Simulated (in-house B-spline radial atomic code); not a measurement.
# Cf⁵⁺: excited configurations, part 2 of 2

Aim: the energies of several excited configurations of Cf⁵⁺ above a reference configuration, each from its own self-consistent run.

Calculated with an in-house B-spline radial atomic code; scalar-relativistic (X2C) LC-ωPBE, spin-polarised. Aim: the energies of several excited configurations of Cf⁵⁺ above a reference configuration, each from its own self-consistent run. The steps go on from the part before.

### 5 [Xe] 4f14 5d9 5f7 6s2 6p6 7p1

The run's settings:

```ini
Z = 98
electrons = 93.0
configuration = [Xe] 4f14 5d9 5f7 6s2 6p6 7p1
hamiltonian = x2c
method = lc_wpbe
spin_polarised = True
nucleus = fermi
rms_radius = 5.843482606682491
mass_number = 251
atomic_mass = 251.079587171
speed_of_light = 137.035999084
exact_exchange = averaged over the configuration
```

Results of the run:

```text
{
  "status": "converged",
  "scf [iteration, energy, orbital gradient]": [
    [1, -32916.8402972, 1.87],
    [2, -32936.4896429, 0.71],
    [3, -32945.1659317, 0.202],
    [4, -32945.7522198, 0.0744],
    [5, -32945.8150473, 0.0205],
    [6, -32945.8229906, 0.00422],
    [7, -32945.8232517, 0.00139],
    [8, -32945.8233004, 0.000229],
    [9, -32945.8233009, 9.33e-06],
    [10, -32945.8233009, 1.08e-06],
    [11, -32945.8233009, 4.58e-08]
  ],
  "energy [hartree]": {"total": -32945.8233009, "kinetic": 41895.6769245, "nuclear": -86254.6660436, "coulomb": 11958.5391984, "exact_exchange": -20.1583054959, "xc": -525.215074675},
  "orbitals [hartree, bohr; first row names the columns]": [
    ["name", "occ", "eps", "<r>"],
    ["1s up", 1.0, -4958.1758, 0.011414],
    ["1s down", 1.0, -4958.1752, 0.011414],
    ["2s up", 1.0, -952.32416, 0.050885],
    ["2s down", 1.0, -952.31311, 0.050884],
    ["2p up", 3.0, -781.0416, 0.048397],
    ["2p down", 3.0, -781.03174, 0.048397],
    ["3s up", 1.0, -247.73424, 0.13356],
    ["3s down", 1.0, -247.68729, 0.13355],
    ["3p up", 3.0, -200.65748, 0.13863],
    ["3p down", 3.0, -200.60775, 0.13862],
    ["3d up", 5.0, -160.32986, 0.12773],
    ["3d down", 5.0, -160.28662, 0.12771],
    ["4s up", 1.0, -67.767521, 0.28869],
    ["4s down", 1.0, -67.733509, 0.28874],
    ["4p up", 3.0, -52.313507, 0.31209],
    ["4p down", 3.0, -52.285464, 0.3121],
    ["4d up", 5.0, -37.142712, 0.32464],
    ["4d down", 5.0, -37.110593, 0.32457],
    ["5s up", 1.0, -17.91357, 0.58962],
    ["5s down", 1.0, -17.746543, 0.58756],
    ["5p up", 3.0, -12.948656, 0.66157],
    ["5p down", 3.0, -12.739226, 0.65917],
    ["4f up", 7.0, -22.116666, 0.31575],
    ["4f down", 7.0, -22.067491, 0.31559],
    ["5d up", 5.0, -7.8063404, 0.76351],
    ["5d down", 4.0, -7.5579603, 0.76141],
    ["5f up", 7.0, -3.0866329, 0.99815],
    ["6s up", 1.0, -4.8518231, 1.2329],
    ["6s down", 1.0, -4.6834523, 1.25],
    ["6p up", 3.0, -3.4509241, 1.453],
    ["6p down", 3.0, -3.3310237, 1.4777],
    ["7p up", 1.0, -1.4635351, 3.0466]
  ],
  "sum_r [bohr^k]": {"-1": 934.4752, "1": 46.21791, "2": 49.87664},
  "energy_minus_base [hartree]": 5.8451213
}
```

It took 5.5 s on 1 thread, shared host.

### 6 [Xe] 4f13 5d10 5f7 6s2 6p6 6d1

Changes to the settings of step 5:

```diff
@@ -2,3 +2,3 @@
 electrons = 93.0
-configuration = [Xe] 4f14 5d9 5f7 6s2 6p6 7p1
+configuration = [Xe] 4f13 5d10 5f7 6s2 6p6 6d1
 hamiltonian = x2c
```

Results of the run:

```text
{
  "status": "converged",
  "scf [iteration, energy, orbital gradient]": [
    [1, -32901.1525991, 1.87],
    [2, -32919.9527414, 0.75],
    [3, -32930.9415021, 0.203],
    [4, -32931.5552176, 0.0728],
    [5, -32931.6158915, 0.0204],
    [6, -32931.623576, 0.00518],
    [7, -32931.6239255, 0.00137],
    [8, -32931.6239777, 0.000197],
    [9, -32931.6239781, 1.05e-05],
    [10, -32931.6239781, 1.72e-06],
    [11, -32931.6239781, 8.86e-08]
  ],
  "energy [hartree]": {"total": -32931.6239781, "kinetic": 41884.5035302, "nuclear": -86191.3158744, "coulomb": 11919.4423174, "exact_exchange": -20.1741300214, "xc": -524.07982132},
  "orbitals [hartree, bohr; first row names the columns]": [
    ["name", "occ", "eps", "<r>"],
    ["1s up", 1.0, -4958.8362, 0.011414],
    ["1s down", 1.0, -4958.8365, 0.011414],
    ["2s up", 1.0, -953.05447, 0.050888],
    ["2s down", 1.0, -953.0503, 0.050887],
    ["2p up", 3.0, -781.76612, 0.048401],
    ["2p down", 3.0, -781.76226, 0.0484],
    ["3s up", 1.0, -248.61685, 0.13357],
    ["3s down", 1.0, -248.52584, 0.13354],
    ["3p up", 3.0, -201.53815, 0.13863],
    ["3p down", 3.0, -201.4409, 0.1386],
    ["3d up", 5.0, -161.19972, 0.12774],
    ["3d down", 5.0, -161.12261, 0.1277],
    ["4s up", 1.0, -68.424721, 0.28802],
    ["4s down", 1.0, -68.328419, 0.28811],
    ["4p up", 3.0, -52.910466, 0.31107],
    ["4p down", 3.0, -52.824169, 0.31114],
    ["4d up", 5.0, -37.709281, 0.32302],
    ["4d down", 5.0, -37.621201, 0.32307],
    ["5s up", 1.0, -17.983412, 0.58555],
    ["5s down", 1.0, -17.829812, 0.58421],
    ["5p up", 3.0, -12.952916, 0.65639],
    ["5p down", 3.0, -12.772475, 0.65468],
    ["4f up", 7.0, -22.735366, 0.31291],
    ["4f down", 6.0, -22.621971, 0.31304],
    ["5d up", 5.0, -7.7541824, 0.75605],
    ["5d down", 5.0, -7.5380307, 0.75397],
    ["5f up", 7.0, -2.9845929, 0.98833],
    ["6s up", 1.0, -4.7291208, 1.234],
    ["6s down", 1.0, -4.5621493, 1.2464],
    ["6p up", 3.0, -3.3454365, 1.4615],
    ["6p down", 3.0, -3.2090828, 1.4804],
    ["6d up", 1.0, -2.0116526, 1.9181]
  ],
  "sum_r [bohr^k]": {"-1": 933.8324, "1": 45.32821, "2": 44.06494},
  "energy_minus_base [hartree]": 20.044444
}
```

Wall time 4.7 s (1 thread, shared host).

### 7 [Xe] 4f14 5d10 5f7 6s2 6p5 6d1

Changes to the settings of step 6:

```diff
@@ -2,3 +2,3 @@
 electrons = 93.0
-configuration = [Xe] 4f13 5d10 5f7 6s2 6p6 6d1
+configuration = [Xe] 4f14 5d10 5f7 6s2 6p5 6d1
 hamiltonian = x2c
```

Results of the run:

```text
{
  "status": "converged",
  "scf [iteration, energy, orbital gradient]": [
    [1, -32925.3134, 1.87],
    [2, -32941.8866123, 0.676],
    [3, -32949.9897024, 0.17],
    [4, -32950.4868962, 0.0556],
    [5, -32950.5375628, 0.0187],
    [6, -32950.5445221, 0.00398],
    [7, -32950.5446815, 0.00136],
    [8, -32950.544733, 0.000103],
    [9, -32950.5447332, 4.52e-06],
    [10, -32950.5447332, 1.56e-06],
    [11, -32950.5447332, 7.75e-08]
  ],
  "energy [hartree]": {"total": -32950.5447332, "kinetic": 41899.1619832, "nuclear": -86300.372325, "coulomb": 11996.76604, "exact_exchange": -20.2183054046, "xc": -525.882126067},
  "orbitals [hartree, bohr; first row names the columns]": [
    ["name", "occ", "eps", "<r>"],
    ["1s up", 1.0, -4957.6984, 0.011414],
    ["1s down", 1.0, -4957.6965, 0.011414],
    ["2s up", 1.0, -951.82117, 0.050885],
    ["2s down", 1.0, -951.81797, 0.050885],
    ["2p up", 3.0, -780.53917, 0.048398],
    ["2p down", 3.0, -780.53552, 0.048397],
    ["3s up", 1.0, -247.26174, 0.13357],
    ["3s down", 1.0, -247.22042, 0.13356],
    ["3p up", 3.0, -200.18566, 0.13863],
    ["3p down", 3.0, -200.14195, 0.13862],
    ["3d up", 5.0, -159.85221, 0.12774],
    ["3d down", 5.0, -159.81705, 0.12772],
    ["4s up", 1.0, -67.311059, 0.28872],
    ["4s down", 1.0, -67.284607, 0.28876],
    ["4p up", 3.0, -51.859685, 0.31214],
    ["4p down", 3.0, -51.837931, 0.31214],
    ["4d up", 5.0, -36.688963, 0.32472],
    ["4d down", 5.0, -36.664385, 0.32465],
    ["5s up", 1.0, -17.490478, 0.59058],
    ["5s down", 1.0, -17.363325, 0.58887],
    ["5p up", 3.0, -12.543654, 0.66369],
    ["5p down", 3.0, -12.383491, 0.66146],
    ["4f up", 7.0, -21.663745, 0.31588],
    ["4f down", 7.0, -21.623864, 0.31578],
    ["5d up", 5.0, -7.4326894, 0.76936],
    ["5d down", 5.0, -7.2276866, 0.76526],
    ["5f up", 7.0, -2.7895725, 1.0329],
    ["6s up", 1.0, -4.6291478, 1.2531],
    ["6s down", 1.0, -4.4133215, 1.2604],
    ["6p up", 3.0, -3.2850326, 1.4853],
    ["6p down", 2.0, -3.1077219, 1.5057],
    ["6d up", 1.0, -1.9855928, 1.9499]
  ],
  "sum_r [bohr^k]": {"-1": 934.9403, "1": 44.89911, "2": 43.46816},
  "energy_minus_base [hartree]": 1.12368898
}
```

Run time: 4.6 s. Hardware: 1 thread, shared host.

### 8 Configuration [Xe] 4f13 5d10 5f7 6s2 6p6 7s1

Changes to the settings of step 7:

```diff
@@ -2,3 +2,3 @@
 electrons = 93.0
-configuration = [Xe] 4f14 5d10 5f7 6s2 6p5 6d1
+configuration = [Xe] 4f13 5d10 5f7 6s2 6p6 7s1
 hamiltonian = x2c
```

Results of the run:

```text
{
  "status": "converged",
  "scf [iteration, energy, orbital gradient]": [
    [1, -32900.880645, 1.87],
    [2, -32920.4693119, 0.735],
    [3, -32930.7548615, 0.208],
    [4, -32931.3460488, 0.0757],
    [5, -32931.410612, 0.0203],
    [6, -32931.4175925, 0.00484],
    [7, -32931.4179469, 0.00134],
    [8, -32931.4179994, 0.000312],
    [9, -32931.4180002, 3.66e-05],
    [10, -32931.4180002, 3.24e-06],
    [11, -32931.4180002, 2.79e-07]
  ],
  "energy [hartree]": {"total": -32931.4180002, "kinetic": 41885.1481804, "nuclear": -86182.9694172, "coulomb": 11910.6259865, "exact_exchange": -20.2970305054, "xc": -523.925719403},
  "orbitals [hartree, bohr; first row names the columns]": [
    ["name", "occ", "eps", "<r>"],
    ["1s up", 1.0, -4958.9317, 0.011414],
    ["1s down", 1.0, -4958.9306, 0.011414],
    ["2s up", 1.0, -953.15562, 0.050888],
    ["2s down", 1.0, -953.15223, 0.050887],
    ["2p up", 3.0, -781.8675, 0.048401],
    ["2p down", 3.0, -781.86432, 0.0484],
    ["3s up", 1.0, -248.71607, 0.13357],
    ["3s down", 1.0, -248.6248, 0.13354],
    ["3p up", 3.0, -201.63728, 0.13863],
    ["3p down", 3.0, -201.53985, 0.1386],
    ["3d up", 5.0, -161.29923, 0.12774],
    ["3d down", 5.0, -161.22245, 0.1277],
    ["4s up", 1.0, -68.522381, 0.28802],
    ["4s down", 1.0, -68.426264, 0.28811],
    ["4p up", 3.0, -53.008128, 0.31107],
    ["4p down", 3.0, -52.921875, 0.31114],
    ["4d up", 5.0, -37.806945, 0.32301],
    ["4d down", 5.0, -37.71902, 0.32306],
    ["5s up", 1.0, -18.078706, 0.58555],
    ["5s down", 1.0, -17.926375, 0.58419],
    ["5p up", 3.0, -13.048446, 0.65644],
    ["5p down", 3.0, -12.868587, 0.65466],
    ["4f up", 7.0, -22.832859, 0.3129],
    ["4f down", 6.0, -22.719581, 0.31303],
    ["5d up", 5.0, -7.850209, 0.75599],
    ["5d down", 5.0, -7.6340023, 0.75398],
    ["5f up", 7.0, -3.0761237, 0.984],
    ["6s up", 1.0, -4.8161722, 1.2281],
    ["6s down", 1.0, -4.6569847, 1.2439],
    ["6p up", 3.0, -3.4163423, 1.4568],
    ["6p down", 3.0, -3.2969686, 1.4725],
    ["7s up", 1.0, -1.8378347, 2.5367]
  ],
  "sum_r [bohr^k]": {"-1": 933.7509, "1": 45.87, "2": 46.82317},
  "energy_minus_base [hartree]": 20.2504219
}
```

Wall time 5.3 s (1 thread, shared host).

### 9 The excitation energies

What follows sums up all 2 parts.

| net move | configuration | 2|M_S|+1 | energy above the reference (eV) | largest <r> (bohr) |
| --- | --- | --- | --- | --- |
| 6p → 6d | [Xe] 4f14 5d10 5f7 6s2 6p5 6d1 | 10 | 30.577 | 1.95 |
| 5d → 7p | [Xe] 4f14 5d9 5f7 6s2 6p6 7p1 | 10 | 159.05 | 3.05 |
| 4f → 6d | [Xe] 4f13 5d10 5f7 6s2 6p6 6d1 | 10 | 545.44 | 1.92 |
| 4f → 7s | [Xe] 4f13 5d10 5f7 6s2 6p6 7s1 | 10 | 551.04 | 2.54 |
| 4f → 6f | [Xe] 4f13 5d10 5f7 6s2 6p6 6f1 | 10 | 571.31 | 3.11 |
| 4f → 7d | [Xe] 4f13 5d10 5f7 6s2 6p6 7d1 | 10 | 572.10 | 3.88 |

The lowest of them is 6p → 6d at 30.577 eV and the highest 4f → 7d at 572.10 eV. 5 of them lie more than 60 % above minus the reference's highest level (73.195 eV), in the range where a state can decay by emitting an electron. The reference has 2|M_S|+1 = 8; 6 of the configurations differ from it in spin. These are spherical averages at the typed spins, not spectroscopic levels.
